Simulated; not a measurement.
# NbSnP6: one candidate of a structure search

Where does this trial cell of NbSnP6 go when cell and atoms are let free?

Computed with an electronic-structure code (DFT PBE, scalar-relativistic, plane waves, PAW, unless a step's input says otherwise).

## Step 1: The system as given

The structure is cubic, space group Fm-3m (No. 225). Conventional cell: a = 8.663 Å, b = 8.663 Å, c = 8.663 Å, α = 90.00°, β = 90.00°, γ = 90.00°. Nb (site symmetry m-3m) is surrounded by 6 P at 2.17 Å. Sn (site symmetry m-3m) has 6 P at 2.17 Å as nearest neighbours. P (site symmetry 4mm) is surrounded by 1 Nb at 2.17 Å and 1 Sn at 2.17 Å.

As a file:

```cif
data_structure
_symmetry_space_group_name_H-M 'P 1'
_symmetry_Int_Tables_number 1
_cell_length_a 6.1257
_cell_length_b 6.1257
_cell_length_c 6.1257
_cell_angle_alpha 60.000
_cell_angle_beta 60.000
_cell_angle_gamma 60.000
_cell_volume 162.54
loop_
_atom_site_label
_atom_site_type_symbol
_atom_site_fract_x
_atom_site_fract_y
_atom_site_fract_z
_atom_site_occupancy
Nb1 Nb 0.00000 0.00000 0.00000 1
Sn1 Sn 0.50000 0.50000 0.50000 1
P1 P 0.75000 0.25000 0.25000 1
P2 P 0.25000 0.75000 0.75000 1
P3 P 0.25000 0.75000 0.25000 1
P4 P 0.75000 0.25000 0.75000 1
P5 P 0.25000 0.25000 0.75000 1
P6 P 0.75000 0.75000 0.25000 1
```

The cell is invented: ordered mixture on the cation sites of rhenium trioxide (Fm-3m, No. 225). The dimensions are guesses.

## Step 2: The guess as it stands, on a coarse mesh

Input file input.yaml:

```yaml
crystal:
  lattice:
    - [0.0, 4.33153039, 4.33153039]
    - [4.33153039, 0.0, 4.33153039]
    - [4.33153039, 4.33153039, 0.0]
  atoms:
    - { symbol: Nb, position: [0.0, 0.0, 0.0] }
    - { symbol: Sn, position: [0.5, 0.5, 0.5] }
    - { symbol: P, position: [0.75, 0.25, 0.25] }
    - { symbol: P, position: [0.25, 0.75, 0.75] }
    - { symbol: P, position: [0.25, 0.75, 0.25] }
    - { symbol: P, position: [0.75, 0.25, 0.75] }
    - { symbol: P, position: [0.25, 0.25, 0.75] }
    - { symbol: P, position: [0.75, 0.75, 0.25] }
basis:
  ecutwfc: 420
kpoints:
  mp_grid: { grid: [4, 4, 4] }
hamiltonian:
  xc: pbe
scf:
  occupations: { method: gaussian, width: 0.1 }
  lower_state_search: "off"
output:
  forces: true
  stress: true
  eigenvalues: true
```

Started as:

```console
> dft run input.yaml --threads 1 --pin off --max-ram 2048MiB --backend cpu --events-out ev --progress --plain --runs-dir out
```

Standard output (excerpt; [...] marks lines left out):

```text
[...]
SCF converged after 7 iterations
Free energy (F): -15092.940743 eV
[...]
E sigma→0 (E₀):  -15092.924159 eV
Entropy (-TS):   -0.033167 eV (-4.146 meV/atom)
Fermi energy:    8.409868 eV
[...]
--- Forces (eV/Å), atoms counted from 1 ---
  atom   1  Nb     0.00000000     0.00000000     0.00000000
  atom   2  Sn     0.00000000    -0.00000000    -0.00000000
  atom   3  P     -2.32346376    -0.00000000     0.00000000
  atom   4  P      2.32346376     0.00000000     0.00000000
  atom   5  P      0.00000000    -2.32346376    -0.00000000
  atom   6  P     -0.00000000     2.32346376    -0.00000000
  atom   7  P     -0.00000000    -0.00000000    -2.32346376
  atom   8  P      0.00000000     0.00000000     2.32346376
[...]
--- Stress (GPa, compression-positive) ---
       50.492857      -0.000000       0.000000
        0.000000      50.492857       0.000000
        0.000000       0.000000      50.492857
  P = ⅓ Tr σ = 50.4929 GPa (504.929 kbar)
--- Band table (eV; the first three rows and the last of 8) ---
[...]
```

Wall time 1.6 s (1 thread of AMD EPYC 9R45 (Zen 5), shared host); peak memory 0.5 GiB.

The probe gives pressure 50.5 GPa, largest force 2.32 eV/Å, gap on this mesh none (metal). A cheap, loose relaxation comes first.

## Step 3: Rough relaxation on the coarse mesh

Changes to input.yaml since step 2:

```diff
@@ -27 +27,6 @@
   eigenvalues: true
+relax:
+  adjacent_minimum: "off"
+  f_tol: 0.04
+  max_steps: 70
+  cell: { stress_tol: 0.4 }
```

Started as:

```console
> dft run input.yaml --threads 1 --pin off --max-ram 2048MiB --backend cpu --events-out ev --progress --plain --runs-dir out
```

Standard output:

```text
Warning: RAYON_NUM_THREADS=1 ignored (pool sized by the plan → 1); use --threads N
Engine: dft, x86_64-unknown-linux-gnu
Pseudopotentials: kind: paw
Pseudopotential: Nb, paw, valence charge 13, recommended cutoff 420 eV (normal), Nb.paw
Pseudopotential: Sn, paw, valence charge 14, recommended cutoff 420 eV (normal), Sn.paw
Pseudopotential: P, paw, valence charge 5, recommended cutoff 420 eV (normal), P.paw
Functional definition: PBE
  parameter kappa = 0.804
  parameter beta = 0.06672455060314922
  exchange = pbe_x(kappa = kappa, mu = beta*pi^2/3)
  correlation = pbe_c(beta = beta)
Crystal: 8 atoms, lattice volume = 162.538 Å³
Basis set: ecut = 420 eV, 3143 PW (Γ), exchange–correlation on 90×90×90 points (8 copies of the dense FFT grid, shifted against one another)
Bands: 37, of which v1, the nominal top of the filled ones, is band 29 counted from 1 (28 counted from 0)
Symmetry: 48 space group operations
Space group: Fm-3m (ITA 225), of the structure as read, at distance tolerance 5.5e-5 Å
k-points: 8 of 64
Non-local potential: Nb, projectors of the file, l = 0: 3, l = 1: 2, l = 2: 2, l = 3: 1
Non-local potential: Sn, projectors of the file, l = 0: 2, l = 1: 2, l = 2: 2, l = 3: 2
Non-local potential: P, projectors of the file, l = 0: 2, l = 1: 2, l = 2: 2
PAW form: soft (Blöchl's): semilocal exchange-correlation on the pseudo side does not see the compensation charge
PAW one-centre angular grid: Nb, 590 points (default); XC on 64 Gauss nodes
PAW one-centre angular grid: Sn, 590 points (default); XC on 64 Gauss nodes
PAW one-centre angular grid: P, 110 points (default); XC on 64 Gauss nodes
Initial density: superposition of atomic densities (neutral atoms: chi_scale 0, normalization atom), corrected by the library's trained network
Initial wavefunctions: pseudopotential atomic-orbital guess
Functional: x = pbe(κ = 0.804, μ = 0.2195149727645171), c = pbe(β = 0.06672455060314922)
SCF iter   1: F=—  HF=-15092.941703 eV  |F-HF|=—  |Δ(HF+E_count)|=         —  Δρ=4.00e-3  dr2=3.00e-2  ethr=1.77e-3  ⟨swp⟩=13.1  Hψ=1920  notcnv=0
preconditioner: auto → LDOS  [metal: Δε(μ)=0.069 eV  Ē_g=7.579 eV  σ=0.100 eV  W_gap=0.36  n_scr=26 (ndim 8)  ℏωp=18.2 eV  f_vac=0.061  D(μ)=6.58/eV (n_scr^D=58)  β→1.0]
SCF iter   2: F=—  HF=-15092.942749 eV  |F-HF|=—  |Δ(HF+E_count)|=   1.05e-3  Δρ=2.21e-3  dr2=1.19e-2  ethr=5.27e-5  ⟨swp⟩=2.0  Hψ=633  notcnv=0  defer=14
SCF iter   3: F=—  HF=-15092.941464 eV  |F-HF|=—  |Δ(HF+E_count)|=   1.29e-3  Δρ=1.12e-3  dr2=5.60e-3  ethr=2.09e-5  ⟨swp⟩=2.0  Hψ=537  notcnv=0  defer=14
SCF iter   4: F=—  HF=-15092.940778 eV  |F-HF|=—  |Δ(HF+E_count)|=   6.86e-4  Δρ=4.40e-4  dr2=5.30e-4  ethr=9.83e-6  ⟨swp⟩=2.0  Hψ=338  notcnv=0  defer=14
SCF iter   5: F=—  HF=-15092.940687 eV  |F-HF|=—  |Δ(HF+E_count)|=   9.05e-5  Δρ=1.22e-4  dr2=5.01e-5  ethr=9.29e-7  ⟨swp⟩=3.0  Hψ=557  notcnv=0  defer=14
SCF iter   6: F=—  HF=-15092.940743 eV  |F-HF|=—  |Δ(HF+E_count)|=   5.52e-5  Δρ=2.32e-5  dr2=1.08e-6  ethr=8.79e-8  ⟨swp⟩=2.2  Hψ=437  notcnv=0  defer=14
SCF iter   7: F=-15092.940743 eV  HF=-15092.940743 eV  |F-HF|=8.01e-9  |Δ(HF+E_count)|=   1.97e-7  Δρ=3.43e-6  dr2=2.07e-8  ethr=1.75e-10  ⟨swp⟩=11.0  Hψ=1757  notcnv=0
SCF 1 converged in 7 iterations: F = -15092.940743 eV  dr2 = 2.07e-8
relax step   1: F+E_penalty+E_count = -15092.94074282 eV  Δ(F+E_penalty+E_count) = +0.000e0 eV  max|allowed force component| = 2.323e0 eV/Å  Δτ_max = 0.0000 Å  P = +50.493 GPa  Ω = 162.538 Å³  (7 SCF iters, dr2 threshold 1.00e-7 eV, accepted)
Crystal: 8 atoms, lattice volume = 187.487 Å³
Basis set: ecut = 420 eV, 3695 PW (Γ), exchange–correlation on 90×90×90 points (8 copies of the dense FFT grid, shifted against one another)
Initial density: handed on by an earlier stage of this run
Initial wavefunctions: those handed on with the density
iter 1 solved again at ethr=6.02e-4 eV; its pass at ethr=3.10e-3 eV (dr2=3.43e-1 eV) is discarded
SCF iter   1: F=—  HF=-15098.972026 eV  |F-HF|=—  |Δ(HF+E_count)|=         —  Δρ=8.22e-3  dr2=3.49e-1  ethr=6.02e-4  ⟨swp⟩=1.6  Hψ=1910  notcnv=0
preconditioner: auto → LDOS  [metal: Δε(μ)=0.044 eV  Ē_g=7.018 eV  σ=0.100 eV  W_gap=0.24  n_scr=26 (ndim 8)  ℏωp=16.9 eV  f_vac=0.094  D(μ)=6.27/eV (n_scr^D=58)  β→1.0]
SCF iter   2: F=—  HF=-15098.920304 eV  |F-HF|=—  |Δ(HF+E_count)|=   5.17e-2  Δρ=5.60e-3  dr2=1.32e-1  ethr=6.02e-4  ⟨swp⟩=3.1  Hψ=568  notcnv=0  defer=4
SCF iter   3: F=—  HF=-15098.905680 eV  |F-HF|=—  |Δ(HF+E_count)|=   1.46e-2  Δρ=1.24e-3  dr2=9.36e-3  ethr=2.31e-4  ⟨swp⟩=2.5  Hψ=477  notcnv=0  defer=9
SCF iter   4: F=—  HF=-15098.905140 eV  |F-HF|=—  |Δ(HF+E_count)|=   5.40e-4  Δρ=2.67e-4  dr2=2.31e-4  ethr=1.64e-5  ⟨swp⟩=2.0  Hψ=385  notcnv=0  defer=9
SCF iter   5: F=—  HF=-15098.905172 eV  |F-HF|=—  |Δ(HF+E_count)|=   3.18e-5  Δρ=6.60e-5  dr2=1.22e-5  ethr=4.06e-7  ⟨swp⟩=3.0  Hψ=568  notcnv=0  defer=6
SCF iter   6: F=-15098.905173 eV  HF=-15098.905172 eV  |F-HF|=3.27e-7  |Δ(HF+E_count)|=   2.92e-7  Δρ=1.72e-5  dr2=4.51e-7  ethr=1.40e-9  ⟨swp⟩=10.5  Hψ=1733  notcnv=0
SCF 2 converged in 6 iterations: F = -15098.905173 eV  dr2 = 4.51e-7
relax step   2: F+E_penalty+E_count = -15098.90517265 eV  Δ(F+E_penalty+E_count) = -5.964e0 eV  max|allowed force component| = 3.790e-1 eV/Å  Δτ_max = 0.0378 Å  P = +24.930 GPa  Ω = 187.487 Å³  energy of the carried Pulay correction = -9.096e-3 eV  (6 SCF iters, dr2 threshold 8.00e-7 eV, accepted)
Crystal: 8 atoms, lattice volume = 214.866 Å³
Basis set: ecut = 420 eV, 4279 PW (Γ), exchange–correlation on 90×90×90 points (8 copies of the dense FFT grid, shifted against one another)
iter 1 solved again at ethr=1.64e-3 eV; its pass at ethr=3.10e-3 eV (dr2=9.33e-1 eV) is discarded
SCF iter   1: F=—  HF=-15101.838389 eV  |F-HF|=—  |Δ(HF+E_count)|=         —  Δρ=1.10e-2  dr2=9.40e-1  ethr=1.64e-3  ⟨swp⟩=1.0  Hψ=1911  notcnv=0
preconditioner: auto → LDOS  [insulator: Δε(μ)=0.140 eV  Ē_g=6.505 eV  σ=0.100 eV  W_gap=0.67  n_scr=26 (ndim 8)  ℏωp=15.8 eV  f_vac=0.111  D(μ)=4.99/eV (n_scr^D=26)  ε∞_Penn≈6.9  β→1.0]
SCF iter   2: F=—  HF=-15101.818382 eV  |F-HF|=—  |Δ(HF+E_count)|=   2.00e-2  Δρ=1.20e-2  dr2=1.02e0  ethr=1.64e-3  ⟨swp⟩=3.8  Hψ=682  notcnv=0
SCF iter   3: F=—  HF=-15101.676496 eV  |F-HF|=—  |Δ(HF+E_count)|=   1.42e-1  Δρ=1.37e-3  dr2=1.15e-2  ethr=1.64e-3  ⟨swp⟩=2.8  Hψ=468  notcnv=0  defer=12
SCF iter   4: F=—  HF=-15101.677095 eV  |F-HF|=—  |Δ(HF+E_count)|=   5.98e-4  Δρ=2.82e-4  dr2=2.66e-4  ethr=2.02e-5  ⟨swp⟩=2.9  Hψ=429  notcnv=0  defer=12
SCF iter   5: F=—  HF=-15101.677224 eV  |F-HF|=—  |Δ(HF+E_count)|=   1.30e-4  Δρ=7.25e-5  dr2=1.06e-5  ethr=4.67e-7  ⟨swp⟩=2.0  Hψ=482  notcnv=0  defer=12
SCF iter   6: F=—  HF=-15101.677227 eV  |F-HF|=—  |Δ(HF+E_count)|=   2.70e-6  Δρ=2.17e-5  dr2=1.09e-6  ethr=1.40e-9  ⟨swp⟩=12.6  Hψ=1700  notcnv=0
SCF iter   7: F=-15101.677227 eV  HF=-15101.677227 eV  |F-HF|=5.52e-9  |Δ(HF+E_count)|=   2.51e-7  Δρ=3.47e-6  dr2=3.97e-8  ethr=1.40e-9  ⟨swp⟩=6.1  Hψ=1218  notcnv=0
SCF 3 converged in 7 iterations: F = -15101.677227 eV  dr2 = 3.97e-8
relax step   3: F+E_penalty+E_count = -15101.67722716 eV  Δ(F+E_penalty+E_count) = -2.772e0 eV  max|allowed force component| = 3.182e-1 eV/Å  Δτ_max = 0.0078 Å  P = +8.952 GPa  Ω = 214.866 Å³  energy of the carried Pulay correction = -1.771e-2 eV  (7 SCF iters, dr2 threshold 8.00e-7 eV, accepted)
[... 12 lines left out ...]
relax step   4: F+E_penalty+E_count = -15102.33150051 eV  Δ(F+E_penalty+E_count) = -6.543e-1 eV  max|allowed force component| = 2.330e-1 eV/Å  Δτ_max = 0.0118 Å  P = +2.135 GPa  Ω = 234.122 Å³  energy of the carried Pulay correction = -2.307e-2 eV  (7 SCF iters, dr2 threshold 8.00e-7 eV, accepted)
[... 11 lines left out ...]
relax step   5: F+E_penalty+E_count = -15102.39436533 eV  Δ(F+E_penalty+E_count) = -6.286e-2 eV  max|allowed force component| = 1.270e-1 eV/Å  Δτ_max = 0.0095 Å  P = +0.316 GPa  Ω = 241.231 Å³  energy of the carried Pulay correction = -2.492e-2 eV  (6 SCF iters, dr2 threshold 8.00e-7 eV, accepted)
[... 9 lines left out ...]
relax step   6: F+E_penalty+E_count = -15102.39887960 eV  Δ(F+E_penalty+E_count) = -4.514e-3 eV  max|allowed force component| = 2.054e-2 eV/Å  Δτ_max = 0.0086 Å  P = +0.040 GPa  Ω = 242.935 Å³  energy of the carried Pulay correction = -2.535e-2 eV  (5 SCF iters, dr2 threshold 8.00e-7 eV, accepted)
[... 11 lines left out ...]
relax step   7: F+E_penalty+E_count = -15102.54258185 eV  Δ(F+E_penalty+E_count) = -1.437e-1 eV  max|allowed force component| = 2.046e-2 eV/Å  Δτ_max = 0.0000 Å  P = +0.758 GPa  Ω = 242.935 Å³  stress off target by 7.58e-1 GPa  SCF on the basis re-selected at this cell (its energy is not comparable with the rows above)  (6 SCF iters)
[... 11 lines left out ...]
relax step   8: F+E_penalty+E_count = -15102.55038444 eV  Δ(F+E_penalty+E_count) = -7.803e-3 eV  max|allowed force component| = 1.504e-3 eV/Å  Δτ_max = 0.0019 Å  P = +0.086 GPa  Ω = 246.162 Å³  energy of the carried Pulay correction = -4.628e-4 eV  (5 SCF iters, dr2 threshold 8.00e-7 eV, accepted)
iter 1 solved again at ethr=1.29e-6 eV; its pass at ethr=3.10e-3 eV (dr2=7.35e-4 eV) is discarded
SCF iter   1: F=—  HF=-15102.550897 eV  |F-HF|=—  |Δ(HF+E_count)|=         —  Δρ=1.57e-5  dr2=3.31e-7  ethr=1.29e-6  ⟨swp⟩=3.2  Hψ=2304  notcnv=0
eigensolver tolerance schedule: the retry pair's looser diagonalisation over-reported the residual by 2217.34 of it (diagonalisation noise at 11.95 of the residual, at the tolerance the schedule requests for it); recorded, not acted on — ethr = c·dr2/N_el stays at c = 1.0e-1
preconditioner: auto → LDOS  [metal: Δε(μ)=0.084 eV  Ē_g=5.999 eV  σ=0.100 eV  W_gap=0.43  n_scr=50 (ndim 8)  ℏωp=14.8 eV  f_vac=0.115  D(μ)=5.41/eV (n_scr^D=26)  β→1.0]
SCF iter   2: F=—  HF=-15102.550829 eV  |F-HF|=—  |Δ(HF+E_count)|=   6.80e-5  Δρ=4.81e-6  dr2=2.10e-7  ethr=5.81e-10  ⟨swp⟩=3.6  Hψ=693  notcnv=0
SCF iter   3: F=—  HF=-15102.550829 eV  |F-HF|=—  |Δ(HF+E_count)|=   1.02e-7  Δρ=1.82e-6  dr2=1.36e-8  ethr=3.68e-10  ⟨swp⟩=2.2  Hψ=484  notcnv=0
SCF iter   4: F=-15102.550829 eV  HF=-15102.550829 eV  |F-HF|=1.15e-9  |Δ(HF+E_count)|=   6.15e-8  Δρ=6.68e-7  dr2=2.81e-9  ethr=8.98e-12  ⟨swp⟩=8.6  Hψ=1350  notcnv=0
SCF 9 converged in 4 iterations: F = -15102.550829 eV  dr2 = 2.81e-9
relax step   9: F+E_penalty+E_count = -15102.55082883 eV  Δ(F+E_penalty+E_count) = -4.444e-4 eV  max|allowed force component| = 1.484e-3 eV/Å  Δτ_max = 0.0000 Å  P = +0.084 GPa  Ω = 246.162 Å³  stress off target by 8.39e-2 GPa  SCF on the basis re-selected at this cell (its energy is not comparable with the rows above)  (4 SCF iters)
basis re-selected at this cell: Δ(F+E_penalty+E_count) = -4.444e-4 eV, ΔP = -0.002 GPa vs the last step (what re-selecting the basis moved, of the pressure what is left beyond the Pulay correction that the steps carried, after the strain that the cell walked since its last selection, with what the two solves' SCF thresholds leave and, on support functions, any second-order correction that the steps lacked; it is no measure of the basis error at this ecutwfc). This SCF's stress stands 8.39e-2 GPa from its target on what of the cell is left free (relax.cell.stress_tol is 4.00e-1 GPa) and its largest allowed force component is 1.48e-3 eV/Å (relax.f_tol is 4.00e-2 eV/Å): within both
SCF converged after 4 iterations
Free energy (F): -15102.550829 eV
Harris-Foulkes:  -15102.550829 eV  (|F-HF|=1.15e-9)
Internal energy: -15102.523785 eV  (E = F + TS)
E sigma→0 (E₀):  -15102.537307 eV
Entropy (-TS):   -0.027044 eV (-3.380 meV/atom)
Fermi energy:    3.687959 eV
--- Per-component energies (eV) ---
  E_band       = -483.253637
  E_kinetic    = 983.435687
  E_local      = -4132.979961  (includes V_loc(G=0)·N_el)
  E_nonlocal   = 292.410442
  E_hartree    = 1771.579579
  E_xc         = -912.171857
  E_vxc        = -654.145784  (∫ρ·V_xc dr)
  E_paw        = -10630.291647  (= ΣΔE_a)
  E_vpaw       = -515.131955  (= ΣTr[D̂ρ^β])
  E_aug_tail   = 0.000024  (compensation charges beyond the density's cutoff)
  E_ewald      = -2474.506053
  E_smearing   = -0.027044  (= −TS)
  E_closure    = -0.000000  (closes the sum)
  Σ components = -15102.550829   (vs F -15102.550829, Δ=0.00e0)
--- Forces (eV/Å), atoms counted from 1 ---
  atom   1  Nb    -0.00000000    -0.00000000     0.00000000
  atom   2  Sn     0.00000000     0.00000000    -0.00000000
  atom   3  P     -0.00148425     0.00000000     0.00000000
  atom   4  P      0.00148425    -0.00000000    -0.00000000
  atom   5  P     -0.00000000    -0.00148425     0.00000000
  atom   6  P     -0.00000000     0.00148425    -0.00000000
  atom   7  P     -0.00000000    -0.00000000    -0.00148425
  atom   8  P      0.00000000     0.00000000     0.00148425
  max |Σ_I F_I| component: 3.71e-17 eV/Å
--- Stress (GPa, compression-positive) ---
        0.083855      -0.000000       0.000000
       -0.000000       0.083855       0.000000
        0.000000      -0.000000       0.083855
  P = ⅓ Tr σ = 0.0839 GPa (0.839 kbar)
--- Band table (eV; the first three rows and the last of 8) ---
  k-point 0: bands = ["-51.1153", "-27.3186", "-27.3186", "-27.3186", "-17.9653", "-17.9653", "-17.8589", "-17.8589", "-17.8589", "-7.9761", "-5.7184", "-5.7184", "-5.7184", "-5.3119", "-5.3119", "-3.7784", "0.1117", "0.1117", "0.1117", "0.4851", "0.4851", "0.4851", "1.3521", "1.3521", "3.8325", "3.8325", "3.8325", "4.3056", "4.3056", "4.3056", "4.3876", "4.9234", "4.9234", "4.9234", "5.4008", "5.4008", "5.4008"]
  k-point 1: bands = ["-51.1153", "-27.3186", "-27.3186", "-27.3186", "-17.9652", "-17.9652", "-17.8589", "-17.8589", "-17.8589", "-7.8110", "-6.2622", "-5.7975", "-5.7975", "-5.2199", "-5.2199", "-3.0861", "-0.3255", "-0.1549", "-0.1549", "0.6917", "0.6917", "0.6918", "1.8356", "1.8356", "3.0199", "3.1634", "3.1634", "4.0013", "4.4095", "4.4095", "4.8943", "4.8943", "5.0790", "5.1025", "5.4927", "5.4927", "5.6179"]
  k-point 2: bands = ["-51.1153", "-27.3186", "-27.3186", "-27.3186", "-17.9652", "-17.9652", "-17.8589", "-17.8589", "-17.8589", "-7.5275", "-6.8025", "-5.8569", "-5.8569", "-5.1475", "-5.1475", "-2.3310", "-0.9042", "-0.3386", "-0.3386", "1.0060", "1.0060", "1.0506", "2.0606", "2.0606", "2.1235", "2.9150", "2.9150", "4.2268", "4.2268", "4.3600", "4.6249", "4.6726", "4.6726", "5.4956", "5.7567", "5.7567", "6.2439"]
  k-point 7: bands = ["-51.1153", "-27.3186", "-27.3186", "-27.3186", "-17.9653", "-17.9652", "-17.8589", "-17.8589", "-17.8589", "-7.5210", "-6.5894", "-5.8304", "-5.8304", "-5.6107", "-5.1874", "-2.6024", "-0.4990", "0.5750", "0.5750", "0.8962", "0.8962", "1.2672", "1.2991", "1.9374", "2.8264", "2.8264", "3.2354", "3.2354", "3.2841", "3.3437", "3.4112", "4.5732", "4.5732", "5.0859", "5.9790", "5.9790", "6.6281"]
--- Relaxed structure (7 steps of the walk, 7 accepted, 2 SCFs on fresh bases) ---
  F+E_penalty+E_count = -15102.55082883 eV   max|allowed force component| = 1.484e-3 eV/Å   (the final SCF, on the basis selected at the relaxed cell)
  cell:  # Å, volume = 246.1623 Å³
    - [3.375682964121036e-34, 4.974283070884423, 4.974283070884423]
    - [4.974283070884423, 1.8088571724451636e-33, 4.974283070884423]
    - [4.974283070884423, 4.974283070884423, -4.0954052714398304e-33]
  atoms:
    - { symbol: Nb, position: [-4.50548359300303e-19, -1.5018278643343614e-19, 2.002437152445788e-19] }
    - { symbol: Sn, position: [0.5, 0.5, 0.5] }
    - { symbol: P, position: [0.758934782668815, 0.24106521733118502, 0.24106521733118502] }
    - { symbol: P, position: [0.2410652173311849, 0.7589347826688151, 0.7589347826688151] }
    - { symbol: P, position: [0.24106521733118502, 0.758934782668815, 0.24106521733118502] }
    - { symbol: P, position: [0.7589347826688151, 0.2410652173311849, 0.7589347826688151] }
    - { symbol: P, position: [0.24106521733118505, 0.24106521733118505, 0.758934782668815] }
    - { symbol: P, position: [0.7589347826688151, 0.7589347826688151, 0.2410652173311849] }
```

It took 13 s on 1 thread of AMD EPYC 9R45 (Zen 5), shared host; peak memory 0.57 GiB.

Relaxation path:

| step | E - E(step 1) (eV/cell) | largest force component (eV/Å) | pressure (GPa) | volume (Å³) |
| --- | --- | --- | --- | --- |
| 1 | 0.0000 | 2.3235 | 50.49 | 162.54 |
| 2 | -5.9644 | 0.3790 | 24.93 | 187.49 |
| 3 | -8.7365 | 0.3182 | 8.95 | 214.87 |
| 4 | -9.3908 | 0.2330 | 2.13 | 234.12 |
| 5 | -9.4536 | 0.1270 | 0.32 | 241.23 |
| 6 | -9.4581 | 0.0205 | 0.04 | 242.93 |
| 7 | -9.6018 | 0.0205 | 0.76 | 242.93 |
| 8 | -9.6096 | 0.0015 | 0.09 | 246.16 |
| 9 | -9.6101 | 0.0015 | 0.08 | 246.16 |

Step 1 is the start. Steps 7, 9 each repeat the geometry before them on a plane-wave basis chosen anew, so the energy can jump there without any move.

Lengths and angles in the start's conventional setting:

|  | before | after | change |
| --- | --- | --- | --- |
| a (Å) | 8.663 | 9.949 | +14.8 % |
| b (Å) | 8.663 | 9.949 | +14.8 % |
| c (Å) | 8.663 | 9.949 | +14.8 % |
| volume (Å³/atom) | 20.32 | 30.77 | +51.4 % |
| shortest distance (Å) | 2.166 | 2.398 | +10.7 % |
| space group (0.01 Å) | Fm-3m | Fm-3m | same |

The run keeps the 48 symmetry operations of the start, so it could not have lowered the symmetry.

(Continued in part 2 of 3.)
